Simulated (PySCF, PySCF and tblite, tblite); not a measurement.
**C₇H₁₀: conformers and averaged spectra**

Which conformers does C₇H₁₀ (`C#CC/C=C/CC`) populate, and what do their averaged NMR parameters look like?

Computed with tblite 0.8.0 (tight binding) and PySCF 2.14.0 (DFT, with response routines of our own); each step states its level. Atoms count from 0 throughout.

## (1) The molecule as given

17 atoms, charge 0, multiplicity 1; geometry from: MMFF94s geometry.

Bonds of the start (Å): C0–C1 1.19, C0–H7 1.07, C1–C2 1.48, C2–C3 1.51, C2–H8 1.09, C2–H9 1.09, C3–C4 1.36, C3–H10 1.08, C4–C5 1.51, C4–H11 1.08, C5–C6 1.52, C5–H12 1.08, C5–H13 1.10, C6–H14 1.09, C6–H15 1.11, C6–H16 1.09.

## (2) GFN2-xTB relaxation, conformer 1

The job: settings as JSON, then the geometry in Å.

```
{"job": {"xc": "GFN2-xTB", "basis": "xTB", "kind": "relax"}, "charge": 0, "multiplicity": 1}
C      2.230800     3.004100    -0.100500
C      2.172100     1.816100     0.000300
C      2.137300     0.346100     0.150600
C      0.798200    -0.154700    -0.335000
C     -0.077100    -0.829200     0.453300
C     -1.404400    -1.343200    -0.044200
C     -2.554900    -0.688700     0.697700
H      2.264600     4.072200    -0.192200
H      2.925000    -0.113100    -0.453500
H      2.308000     0.066500     1.194600
H      0.555100     0.023900    -1.372900
H      0.160800    -1.024400     1.491300
H     -1.522800    -1.166000    -1.107100
H     -1.428000    -2.428100     0.108300
H     -3.512300    -1.081500     0.342100
H     -2.497900    -0.884200     1.790100
H     -2.561500     0.396200     0.553100
```

On the command line:

```sh
$ OMP_NUM_THREADS=1 python ens_run.py task.json out
```

One launch serves the whole session.

What it wrote:

```text
step      E/eV     max force
  0    -543.74763    2.045
  1    -543.75975    3.092
  2    -543.81023    1.518
  3    -543.81505    1.265
  4    -543.83086    0.238
  5    -543.83435    0.139
  6    -543.83790    0.145
  7    -543.83885    0.087
  8    -543.83968    0.068
  9    -543.84006    0.055
 10    -543.84023    0.035
 11    -543.84023    0.035
 12    -543.84030    0.041
 13    -543.84047    0.076
 14    -543.84058    0.114
 15    -543.84069    0.025
 16    -543.84080    0.048
 17    -543.84090    0.066
 18    -543.84099    0.046
 19    -543.84106    0.023
 20    -543.84114    0.035
 21    -543.84120    0.038
 22    -543.84124    0.024
 23    -543.84127    0.015
 24    -543.84130    0.030
 25    -543.84135    0.048
 26    -543.84142    0.050
 27    -543.84148    0.029
 28    -543.84153    0.018
 29    -543.84158    0.031
 30    -543.84162    0.038
 31    -543.84167    0.029
 32    -543.84171    0.020
 33    -543.84175    0.019
 34    -543.84179    0.032
 35    -543.84184    0.031
 36    -543.84188    0.017
 37    -543.84190    0.011
 38    -543.84192    0.014
 39    -543.84194    0.017
 40    -543.84196    0.012
 41    -543.84197    0.010
 42    -543.84198    0.011
 43    -543.84199    0.014
 44    -543.84201    0.012
 45    -543.84202    0.007
 46    -543.84202    0.006
 47    -543.84203    0.009
 48    -543.84203    0.012
 49    -543.84204    0.010
 50    -543.84205    0.006
 51    -543.84206    0.006
 52    -543.84206    0.006
 53    -543.84206    0.008
 54    -543.84207    0.007
 55    -543.84208    0.005
 56    -543.84208    0.008
 57    -543.84209    0.007
 58    -543.84210    0.007
 59    -543.84210    0.007
 60    -543.84211    0.006
 61    -543.84211    0.005
 62    -543.84211    0.005
 63    -543.84212    0.004
```

Relaxing gained 0.094 eV and moved the atoms by 0.04 Å on average (rms).

**GFN2-xTB relaxation, conformer 2**

The job: settings as JSON, then the geometry in Å.

```
{"job": {"xc": "GFN2-xTB", "basis": "xTB", "kind": "relax"}, "charge": 0, "multiplicity": 1}
C      4.017000     0.403800    -0.183400
C      2.997400    -0.244400    -0.157700
C      1.785000    -1.060000    -0.100300
C      0.589400    -0.193900    -0.453600
C     -0.446400     0.021400     0.388300
C     -1.630100     0.881800     0.026600
C     -2.916500     0.083600     0.032400
H      4.904900     0.996000    -0.207900
H      1.846000    -1.880100    -0.825800
H      1.660400    -1.511000     0.892200
H      0.588500     0.243100    -1.439600
H     -0.451300    -0.422300     1.377200
H     -1.702500     1.697800     0.769600
H     -1.490000     1.346200    -0.957700
H     -3.768300     0.736500    -0.207600
H     -2.886900    -0.727700    -0.688800
H     -3.103600    -0.358800     1.023700
```

What it wrote:

```text
step      E/eV     max force
  0    -543.76227    1.765
  1    -543.78680    1.961
  2    -543.81073    1.738
  3    -543.81829    1.141
  4    -543.83111    0.207
  5    -543.83442    0.128
  6    -543.83719    0.132
  7    -543.83807    0.081
  8    -543.83891    0.060
  9    -543.83924    0.042
 10    -543.83939    0.037
 11    -543.83939    0.037
 12    -543.83946    0.034
 13    -543.83975    0.107
 14    -543.83978    0.170
 15    -543.83997    0.043
 16    -543.84011    0.041
 17    -543.84034    0.090
 18    -543.84050    0.078
 19    -543.84066    0.043
 20    -543.84083    0.047
 21    -543.84098    0.064
 22    -543.84108    0.043
 23    -543.84112    0.018
 24    -543.84117    0.037
 25    -543.84124    0.065
 26    -543.84132    0.066
 27    -543.84138    0.033
 28    -543.84141    0.012
 29    -543.84143    0.023
 30    -543.84144    0.029
 31    -543.84145    0.019
 32    -543.84146    0.007
 33    -543.84147    0.011
 34    -543.84148    0.016
 35    -543.84148    0.013
 36    -543.84148    0.004
```

The energy fell by 0.079 eV, and the atoms moved 0.03 Å (root mean square).

## (3) GFN2-xTB relaxation, conformer 3

The job: settings as JSON, then the geometry in Å.

```
{"job": {"xc": "GFN2-xTB", "basis": "xTB", "kind": "relax"}, "charge": 0, "multiplicity": 1}
C      1.673000     0.186900     3.020000
C      1.892100    -0.018800     1.851800
C      2.214400    -0.287200     0.451700
C      0.997200    -0.394900    -0.453200
C     -0.301600    -0.310200    -0.101900
C     -1.435200    -0.450400    -1.091700
C     -2.251400     0.829900    -1.179300
H      1.462400     0.383400     4.052900
H      2.845300     0.519400     0.064100
H      2.780700    -1.211800     0.373500
H      1.242600    -0.588600    -1.491000
H     -0.592700    -0.132800     0.926100
H     -1.061700    -0.705000    -2.077200
H     -2.069300    -1.277200    -0.769400
H     -1.643600     1.677300    -1.515100
H     -3.079400     0.699200    -1.871800
H     -2.680000     1.092900    -0.199400
```

What it wrote:

```text
step      E/eV     max force
  0    -543.75685    1.417
  1    -543.78908    1.095
  2    -543.80251    1.353
  3    -543.80572    0.857
  4    -543.81509    0.187
  5    -543.81794    0.122
  6    -543.82052    0.120
  7    -543.82148    0.093
  8    -543.82279    0.077
  9    -543.82364    0.093
 10    -543.82423    0.074
 11    -543.82466    0.054
 12    -543.82510    0.051
 13    -543.82544    0.047
 14    -543.82567    0.038
 15    -543.82567    0.038
 16    -543.82576    0.048
 17    -543.82594    0.085
 18    -543.82600    0.066
 19    -543.82609    0.029
 20    -543.82622    0.034
 21    -543.82643    0.071
 22    -543.82671    0.082
 23    -543.82705    0.059
 24    -543.82741    0.054
 25    -543.82778    0.059
 26    -543.82816    0.079
 27    -543.82859    0.068
 28    -543.82907    0.059
 29    -543.82955    0.048
 30    -543.82990    0.058
 31    -543.83011    0.035
 32    -543.83024    0.024
 33    -543.83037    0.031
 34    -543.83051    0.045
 35    -543.83064    0.035
 36    -543.83074    0.027
 37    -543.83081    0.019
 38    -543.83086    0.028
 39    -543.83092    0.024
 40    -543.83098    0.019
 41    -543.83103    0.018
 42    -543.83108    0.019
 43    -543.83111    0.015
 44    -543.83114    0.012
 45    -543.83117    0.013
 46    -543.83119    0.017
 47    -543.83120    0.012
 48    -543.83121    0.008
 49    -543.83122    0.010
 50    -543.83123    0.015
 51    -543.83124    0.013
 52    -543.83124    0.005
 53    -543.83124    0.005
 54    -543.83125    0.008
 55    -543.83125    0.011
 56    -543.83126    0.010
 57    -543.83126    0.005
 58    -543.83127    0.005
 59    -543.83127    0.012
 60    -543.83128    0.015
 61    -543.83129    0.010
 62    -543.83129    0.007
 63    -543.83129    0.007
 64    -543.83130    0.012
 65    -543.83131    0.013
 66    -543.83131    0.007
 67    -543.83131    0.005
 68    -543.83132    0.010
 69    -543.83132    0.012
 70    -543.83133    0.007
 71    -543.83133    0.003
```

Gain 0.074 eV; displacement 0.08 Å root mean square.

GFN2-xTB relaxation, conformer 4:

The job: settings as JSON, then the geometry in Å.

```
{"job": {"xc": "GFN2-xTB", "basis": "xTB", "kind": "relax"}, "charge": 0, "multiplicity": 1}
C      3.504300     1.160900    -0.479400
C      2.765200     0.268900    -0.160200
C      1.897100    -0.843600     0.253600
C      0.488400    -0.321600     0.439200
C     -0.575800    -0.751900    -0.250000
C     -2.006700    -0.292100    -0.119800
C     -2.280400     0.771600     0.936200
H      4.142400     1.968200    -0.766900
H      1.922800    -1.636100    -0.504600
H      2.236300    -1.280200     1.194600
H      0.367200     0.419100     1.224400
H     -0.424800    -1.507000    -1.027700
H     -2.335600     0.093900    -1.080200
H     -2.615700    -1.171600     0.096900
H     -3.350200     1.028100     0.948100
H     -2.019500     0.413300     1.953300
H     -1.722000     1.692100     0.741800
```

What it wrote:

```text
step      E/eV     max force
  0    -543.74560    0.915
  1    -543.77578    0.664
  2    -543.78679    0.898
  3    -543.78956    1.061
  4    -543.79877    0.305
  5    -543.80176    0.122
  6    -543.80355    0.134
  7    -543.80492    0.095
  8    -543.80581    0.067
  9    -543.80633    0.070
 10    -543.80686    0.084
 11    -543.80756    0.085
 12    -543.80831    0.063
 13    -543.80884    0.056
 14    -543.80913    0.048
 15    -543.80935    0.035
 16    -543.80935    0.035
 17    -543.80944    0.049
 18    -543.80954    0.137
 19    -543.80971    0.024
 20    -543.80977    0.032
 21    -543.80989    0.039
 22    -543.80995    0.019
 23    -543.81000    0.017
 24    -543.81004    0.026
 25    -543.81009    0.027
 26    -543.81016    0.024
 27    -543.81024    0.022
 28    -543.81031    0.024
 29    -543.81037    0.022
 30    -543.81043    0.022
 31    -543.81049    0.020
 32    -543.81054    0.014
 33    -543.81057    0.014
 34    -543.81059    0.011
 35    -543.81061    0.016
 36    -543.81065    0.017
 37    -543.81068    0.013
 38    -543.81070    0.012
 39    -543.81071    0.010
 40    -543.81073    0.013
 41    -543.81075    0.014
 42    -543.81077    0.012
 43    -543.81079    0.010
 44    -543.81081    0.013
 45    -543.81083    0.011
 46    -543.81085    0.008
 47    -543.81085    0.007
 48    -543.81086    0.006
 49    -543.81087    0.005
 50    -543.81087    0.006
 51    -543.81088    0.006
 52    -543.81088    0.006
 53    -543.81088    0.006
 54    -543.81089    0.007
 55    -543.81090    0.007
 56    -543.81091    0.006
 57    -543.81091    0.006
 58    -543.81092    0.007
 59    -543.81092    0.007
 60    -543.81093    0.007
 61    -543.81094    0.008
 62    -543.81094    0.007
 63    -543.81095    0.005
 64    -543.81095    0.004
```

The energy fell by 0.065 eV, and the atoms moved 0.04 Å (root mean square).

## (4) GFN2-xTB relaxation, conformer 5

The job: settings as JSON, then the geometry in Å.

```
{"job": {"xc": "GFN2-xTB", "basis": "xTB", "kind": "relax"}, "charge": 0, "multiplicity": 1}
C      3.643800    -0.180000    -0.409600
C      2.655100    -0.664400     0.082200
C      1.491000    -1.291200     0.718900
C      0.169900    -0.613800     0.376100
C     -0.045300     0.449300    -0.390700
C     -1.370700     1.099900    -0.717600
C     -2.605800     0.486200    -0.087800
H      4.505200     0.264900    -0.849300
H      1.425600    -2.341400     0.409500
H      1.600800    -1.282900     1.809300
H     -0.684000    -1.104300     0.859400
H      0.801900     0.932600    -0.875300
H     -1.312000     2.153400    -0.399000
H     -1.486900     1.095800    -1.807100
H     -2.742500    -0.547800    -0.399300
H     -2.555700     0.511700     1.021500
H     -3.497200     1.044200    -0.385100
```

What it wrote:

```text
step      E/eV     max force
  0    -543.72897    0.859
  1    -543.75444    1.000
  2    -543.75005    1.873
  3    -543.77134    0.255
  4    -543.77592    0.261
  5    -543.78033    0.222
  6    -543.78184    0.133
  7    -543.78413    0.187
  8    -543.78639    0.223
  9    -543.78781    0.126
 10    -543.78874    0.088
 11    -543.78982    0.101
 12    -543.79072    0.125
 13    -543.79129    0.076
 14    -543.79166    0.039
 15    -543.79166    0.039
 16    -543.79182    0.052
 17    -543.79192    0.265
 18    -543.79231    0.064
 19    -543.79243    0.047
 20    -543.79268    0.040
 21    -543.79322    0.053
 22    -543.79340    0.044
 23    -543.79359    0.038
 24    -543.79382    0.046
 25    -543.79412    0.054
 26    -543.79441    0.048
 27    -543.79470    0.048
 28    -543.79499    0.041
 29    -543.79529    0.048
 30    -543.79551    0.035
 31    -543.79563    0.028
 32    -543.79570    0.019
 33    -543.79576    0.028
 34    -543.79582    0.024
 35    -543.79585    0.014
 36    -543.79588    0.014
 37    -543.79591    0.013
 38    -543.79594    0.016
 39    -543.79598    0.017
 40    -543.79602    0.019
 41    -543.79607    0.020
 42    -543.79612    0.022
 43    -543.79619    0.026
 44    -543.79627    0.022
 45    -543.79636    0.023
 46    -543.79643    0.015
 47    -543.79646    0.012
 48    -543.79649    0.011
 49    -543.79650    0.008
 50    -543.79651    0.005
 51    -543.79651    0.004
```

The energy fell by 0.068 eV, and the atoms moved 0.07 Å (root mean square).

## (5) Shieldings, conformer 1: B3LYP/pcSseg-1 in chloroform

The job: settings as JSON, then the geometry in Å.

```
{"job": {"xc": "B3LYP", "basis": "pcSseg-1", "solvent": "chloroform", "kind": "nmr", "pop": true}, "charge": 0, "multiplicity": 1}
C      2.193877     2.978446    -0.113424
C      2.175536     1.789709     0.020682
C      2.116213     0.346526     0.163916
C      0.796147    -0.173453    -0.329032
C     -0.072095    -0.830709     0.419432
C     -1.396483    -1.336057    -0.057173
C     -2.540685    -0.680596     0.715857
H      2.225538     4.021374    -0.220537
H      2.930761    -0.094027    -0.422404
H      2.261733     0.082330     1.215032
H      0.577783     0.034869    -1.368557
H      0.147788    -1.025566     1.462254
H     -1.509177    -1.132642    -1.123715
H     -1.442846    -2.419389     0.089096
H     -3.500084    -1.063891     0.376087
H     -2.445852    -0.881745     1.780784
H     -2.525153     0.396851     0.567814
```

What it wrote:

```text
coarse grid: 13808 points
cycle   1  E = -272.5300432931  dE =  7.285e-01  |g| = 4.989e-01  |ddm| = 3.737e+00
cycle   2  E = -272.5280224121  dE =  2.021e-03  |g| = 5.098e-01  |ddm| = 1.020e+00
cycle   3  E = -272.5964972983  dE = -6.847e-02  |g| = 7.549e-02  |ddm| = 4.941e-01
cycle   4  E = -272.5974133521  dE = -9.161e-04  |g| = 4.659e-02  |ddm| = 8.653e-02
cycle   5  E = -272.5979300376  dE = -5.167e-04  |g| = 1.180e-02  |ddm| = 3.689e-02
cycle   6  E = -272.5979602670  dE = -3.023e-05  |g| = 3.837e-03  |ddm| = 1.090e-02
cycle   7  E = -272.5979635978  dE = -3.331e-06  |g| = 1.232e-03  |ddm| = 3.278e-03
final grid: 132176 points
cycle   8  E = -272.6573714853  dE = -3.855e-05  |g| = 6.578e-03  |ddm| = 3.137e-02
cycle   9  E = -272.6573682824  dE =  3.203e-06  |g| = 7.489e-03  |ddm| = 1.166e-02
cycle  10  E = -272.6573826214  dE = -1.434e-05  |g| = 8.377e-04  |ddm| = 6.224e-03
cycle  11  E = -272.6573827799  dE = -1.585e-07  |g| = 2.372e-04  |ddm| = 7.463e-04
cycle  12  E = -272.6573827917  dE = -1.177e-08  |g| = 1.021e-04  |ddm| = 2.487e-04
cycle  13  E = -272.6573827940  dE = -2.371e-09  |g| = 3.775e-05  |ddm| = 9.228e-05
cycle  14  E = -272.6573827944  dE = -3.364e-10  |g| = 8.303e-06  |ddm| = 2.955e-05
converged SCF energy = -272.6573827944

GIAO shielding tensors (ppm)
atom      isotropic    diamagn.    paramagn.     s11        s22        s33       span
  0 C      109.382     256.260    -146.879     35.954     41.457    250.733    214.779
  1 C       93.870     263.795    -169.925     -9.395     -4.855    295.858    305.252
  2 C      155.793     248.871     -93.078    142.962    154.027    170.391     27.430
  3 C       49.123     257.990    -208.866    -59.028     72.396    134.003    193.031
  4 C       37.049     257.918    -220.869    -74.875     52.833    133.188    208.063
  5 C      148.640     247.342     -98.702    138.016    143.442    164.462     26.446
  6 C      164.363     246.148     -81.785    152.948    158.859    181.282     28.335
  7 H       30.205      34.236      -4.032     25.137     25.203     40.274     15.136
  8 H       28.602      25.884       2.719     23.879     27.829     34.100     10.221
  9 H       28.871      29.057      -0.186     24.849     28.737     33.026      8.176
 10 H       26.095      34.820      -8.724     23.192     25.309     29.785      6.593
 11 H       25.976      34.769      -8.793     22.850     25.336     29.740      6.890
 12 H       29.787      32.372      -2.585     26.018     29.669     33.673      7.655
 13 H       29.564      29.623      -0.059     25.436     28.371     34.886      9.450
 14 H       30.551      27.757       2.794     26.467     27.783     37.403     10.937
 15 H       30.713      29.772       0.941     27.159     28.928     36.052      8.893
 16 H       30.924      31.274      -0.350     27.199     29.773     35.799      8.600
```

Wall time 16 s (1 thread of Arm Neoverse V2, shared host); peak memory 0.87 GiB.

This run: HOMO -6.97 eV, LUMO 0.20 eV; dipole 1.08 D.

## (6) Shieldings, conformer 2: B3LYP/pcSseg-1 in chloroform

The job: settings as JSON, then the geometry in Å.

```
{"job": {"xc": "B3LYP", "basis": "pcSseg-1", "solvent": "chloroform", "kind": "nmr", "pop": false}, "charge": 0, "multiplicity": 1}
C      3.976044     0.399078    -0.186031
C      2.987161    -0.272631    -0.139721
C      1.764396    -1.053416    -0.099893
C      0.584816    -0.190410    -0.445756
C     -0.435123     0.036209     0.363240
C     -1.615489     0.890588     0.026424
C     -2.909470     0.076881     0.045133
H      4.851434     0.975810    -0.218330
H      1.850775    -1.870881    -0.824838
H      1.642770    -1.484103     0.897868
H      0.623841     0.273050    -1.423275
H     -0.465923    -0.427914     1.341769
H     -1.692725     1.697651     0.761066
H     -1.477688     1.341443    -0.958166
H     -3.761286     0.709739    -0.192901
H     -2.860484    -0.726848    -0.686346
H     -3.070046    -0.362216     1.027477
```

What it wrote:

```text
coarse grid: 13808 points
cycle   1  E = -272.5288039821  dE =  7.274e-01  |g| = 4.987e-01  |ddm| = 3.737e+00
cycle   2  E = -272.5268716445  dE =  1.932e-03  |g| = 5.093e-01  |ddm| = 1.018e+00
cycle   3  E = -272.5952437034  dE = -6.837e-02  |g| = 7.584e-02  |ddm| = 4.883e-01
cycle   4  E = -272.5961665599  dE = -9.229e-04  |g| = 4.687e-02  |ddm| = 8.646e-02
cycle   5  E = -272.5966900682  dE = -5.235e-04  |g| = 1.166e-02  |ddm| = 3.668e-02
cycle   6  E = -272.5967197139  dE = -2.965e-05  |g| = 3.778e-03  |ddm| = 1.072e-02
cycle   7  E = -272.5967229230  dE = -3.209e-06  |g| = 1.249e-03  |ddm| = 3.202e-03
final grid: 132176 points
cycle   8  E = -272.6573692599  dE = -3.841e-05  |g| = 6.461e-03  |ddm| = 3.539e-02
cycle   9  E = -272.6573661062  dE =  3.154e-06  |g| = 7.414e-03  |ddm| = 1.117e-02
cycle  10  E = -272.6573799695  dE = -1.386e-05  |g| = 7.328e-04  |ddm| = 5.798e-03
cycle  11  E = -272.6573800875  dE = -1.180e-07  |g| = 2.520e-04  |ddm| = 6.587e-04
cycle  12  E = -272.6573801005  dE = -1.308e-08  |g| = 1.037e-04  |ddm| = 2.238e-04
cycle  13  E = -272.6573801029  dE = -2.371e-09  |g| = 3.506e-05  |ddm| = 8.910e-05
cycle  14  E = -272.6573801032  dE = -2.906e-10  |g| = 8.657e-06  |ddm| = 3.121e-05
converged SCF energy = -272.6573801032

GIAO shielding tensors (ppm)
atom      isotropic    diamagn.    paramagn.     s11        s22        s33       span
  0 C      109.360     255.743    -146.383     35.839     41.458    250.783    214.944
  1 C       93.943     263.068    -169.125     -9.294     -4.917    296.040    305.334
  2 C      155.798     247.586     -91.788    142.518    154.421    170.454     27.936
  3 C       49.095     257.911    -208.815    -59.028     72.140    134.174    193.202
  4 C       36.931     257.933    -221.002    -75.053     52.371    133.475    208.527
  5 C      148.556     247.095     -98.539    137.663    143.539    164.467     26.804
  6 C      164.166     245.180     -81.015    152.333    158.660    181.504     29.171
  7 H       30.211      33.987      -3.776     25.107     25.214     40.312     15.205
  8 H       28.601      26.383       2.219     23.869     28.035     33.899     10.030
  9 H       28.873      29.054      -0.181     24.678     28.937     33.003      8.325
 10 H       26.094      34.668      -8.575     23.382     24.982     29.917      6.535
 11 H       25.973      35.080      -9.107     22.956     25.053     29.910      6.954
 12 H       29.537      30.558      -1.021     25.400     28.635     34.575      9.174
 13 H       29.780      32.254      -2.473     25.833     29.918     33.590      7.757
 14 H       30.545      27.143       3.402     26.433     27.813     37.389     10.955
 15 H       31.010      29.900       1.110     27.319     29.662     36.050      8.731
 16 H       30.710      29.288       1.422     27.020     29.031     36.078      9.058
```

Wall time 15 s (1 thread of Arm Neoverse V2, shared host); peak memory 0.98 GiB.

This run: HOMO -6.97 eV, LUMO 0.20 eV; dipole 1.10 D.

(Continued in part 2 of 4.)
